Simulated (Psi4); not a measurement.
# A workflow on C2H4GaN (SMILES N=C=[CH][GaH2])

We compute a series of 15 runs (B3LYP-D3(BJ)/def2-TZVP, UB3LYP-D3(BJ)/def2-TZVP) of C2H4GaN and its partners. 

Program for the calculation: Psi4 1.11.

**1. The structure to begin with**

C2H4GaN has 8 atoms, charge 0, and is taken as a singlet. As SMILES, `N=C=[CH][GaH2]`. The coordinates come from a PBE0-D4/def2-TZVP relaxation.

Bond lengths: N1–C2 1.214 Å, C2–C3 1.309 Å, C3–Ga4 1.931 Å, N1–H5 1.014 Å, C3–H6 1.084 Å, Ga4–H7 1.565 Å, Ga4–H8 1.565 Å. Angles: N1–C2–C3 173.8°, C2–C3–Ga4 119.1°, C2–N1–H5 119.2°, C2–C3–H6 118.2°, Ga4–C3–H6 122.7°, C3–Ga4–H7 118.3°, C3–Ga4–H8 118.1°, H7–Ga4–H8 123.7°.

**2. The energy at B3LYP-D3(BJ)/def2-TZVP (density fitting) (run 1)**

File calc.in:

```
memory 1600 MB

molecule {
  0 1
  N      0.63664873     3.89604835    -1.61495995
  C      0.69088387     2.10685566    -0.18141371
  C      0.89251765     0.04856596     1.17692143
  Ga    -0.72055257    -3.01146755     0.01360603
  H     -0.77743333     5.17898342    -1.45546706
  H      1.96626003     0.13965076     2.92000481
  H     -0.43822749    -5.45450549     1.65596700
  H     -2.24990792    -2.90413111    -2.51465855
  units au
  symmetry c1
}


e_tot, wfn = energy("b3lyp-d3bj2b/def2-TZVP", return_wfn=True)
```

Command:

```
$ psi4 -n 1 calc.in calc.out
```

calc.out, shortened:

```text
[...]
  Running in c1 symmetry.
[...]
  Nuclear repulsion =  206.759086133029029
[...]
  Multiplicity = 1
[...]
  Nalpha       = 27
  Nbeta        = 27
[...]
    Number of basis functions: 165
[...]
   @DF-RKS iter   1: -2055.98952563050989   -1.32432e+00   2.06203e-02 ADIIS/DIIS
[...]
   @DF-RKS iter  12: -2058.28568232031148   -5.97270e-08   3.75370e-07 DIIS
[...]
    Orbital Energies [Eh]
    ---------------------
    Doubly Occupied:
       1A   -372.551068     2A    -45.915551     3A    -40.669752
       4A    -40.665420     5A    -40.665413     6A    -14.336646
       7A    -10.252432     8A    -10.171982     9A     -5.492222
      10A     -3.781975    11A     -3.771272    12A     -3.770866
      13A     -0.945810    14A     -0.835871    15A     -0.829631
      16A     -0.828746    17A     -0.827417    18A     -0.824773
      19A     -0.750229    20A     -0.579732    21A     -0.486416
      22A     -0.464340    23A     -0.396874    24A     -0.378416
      25A     -0.306930    26A     -0.300996    27A     -0.254236
[...]
  @DF-RKS Final Energy: -2058.28568232031148
   => Energetics <=
    Nuclear Repulsion Energy =            206.7590861330290295
    One-Electron Energy =               -3274.3064529452931311
    Two-Electron Energy =                1085.2438891488648096
    DFT Exchange-Correlation Energy =     -75.9727776004434077
    Empirical Dispersion Energy =          -0.0094270564687862
    VV10 Nonlocal Energy =                  0.0000000000000000
    Total Energy =                      -2058.2856823203114800
[...]
 Multipole Moments:
 ------------------------------------------------------------------------------------
     Multipole            Electronic (a.u.)      Nuclear  (a.u.)        Total (a.u.)
 ------------------------------------------------------------------------------------
 L = 1.  Multiply by 2.5417464519 to convert [e a0] to [Debye]
 Dipole X            :         -1.7712094            1.4401175           -0.3310919
 Dipole Y            :         -6.8838941            7.1772559            0.2933618
 Dipole Z            :          0.2412376            0.1342795            0.3755170
 Magnitude           :                                                    0.5802551
[...]
```

Run time: 13 s. Hardware: 1 thread of Intel Xeon Platinum 8488C (Sapphire Rapids), shared host; peak memory 0.98 GiB.

**3. The distorted shape: a single-point energy at B3LYP-D3(BJ)/def2-TZVP (density fitting) (run 2)**

File c2h4gan.in:

```
memory 1.6 GB

molecule m {
  0 1
  N      0.67899560     3.52961534    -1.36862092
  C      0.73323074     1.74042264     0.06492532
  C      0.93486452    -0.31786705     1.42326046
  Ga    -0.67820570    -3.37790057     0.25994506
  H     -0.73508645     4.81255040    -1.20912803
  H      2.00860691    -0.22678225     3.16634384
  H     -0.43822749    -5.45450549     1.65596700
  H     -2.20756105    -3.27056412    -2.26831953
  units au
  symmetry c1
}

set {
  basis def2-TZVP
}

energy('b3lyp-d3bj')
print_variables()
```

Command:

```
$ psi4 -i c2h4gan.in -o c2h4gan.out -n 1
```

c2h4gan.out, shortened:

```text
[...]
  Running in c1 symmetry.
[...]
  Nuclear repulsion =  208.777864145752119
[...]
  Multiplicity = 1
[...]
  Nalpha       = 27
  Nbeta        = 27
[...]
    Number of basis functions: 165
[...]
   @DF-RKS iter   1: -2055.99312814598716   -1.22637e+00   2.06258e-02 DIIS/ADIIS
[...]
   @DF-RKS iter  12: -2058.26513474303465   -2.04400e-08   2.48917e-07 DIIS
[...]
    Orbital Energies [Eh]
    ---------------------
    Doubly Occupied:
       1A   -372.546748     2A    -45.914146     3A    -40.668058
       4A    -40.663695     5A    -40.663581     6A    -14.333587
       7A    -10.249566     8A    -10.168361     9A     -5.491562
      10A     -3.780706    11A     -3.771692    12A     -3.769782
      13A     -0.942983    14A     -0.837505    15A     -0.829829
      16A     -0.829101    17A     -0.827732    18A     -0.825902
      19A     -0.747378    20A     -0.577212    21A     -0.487889
      22A     -0.469530    23A     -0.394746    24A     -0.381025
      25A     -0.312114    26A     -0.298897    27A     -0.251491
[...]
  @DF-RKS Final Energy: -2058.26513474303465
   => Energetics <=
    Nuclear Repulsion Energy =            208.7778641457521189
    One-Electron Energy =               -3278.3155375976225514
    Two-Electron Energy =                1087.2947452069390692
    DFT Exchange-Correlation Energy =     -76.0127033956612621
    Empirical Dispersion Energy =          -0.0095031024421051
    VV10 Nonlocal Energy =                  0.0000000000000000
    Total Energy =                      -2058.2651347430346505
[...]
 Multipole Moments:
 ------------------------------------------------------------------------------------
     Multipole            Electronic (a.u.)      Nuclear  (a.u.)        Total (a.u.)
 ------------------------------------------------------------------------------------
 L = 1.  Multiply by 2.5417464519 to convert [e a0] to [Debye]
 Dipole X            :         -1.7366593            1.4185405           -0.3181188
 Dipole Y            :         -7.2224034            7.3639644            0.1415610
 Dipole Z            :          0.4605749            0.0087624            0.4693373
 Magnitude           :                                                    0.5843942
[...]
```

Run time: 13 s. Hardware: 1 thread of Intel Xeon Platinum 8488C (Sapphire Rapids), shared host; peak memory 0.98 GiB.

Runs 3 to 14 aren't shown in full; the table further down has their settings and results.

(Continued in part 2 of 2.)
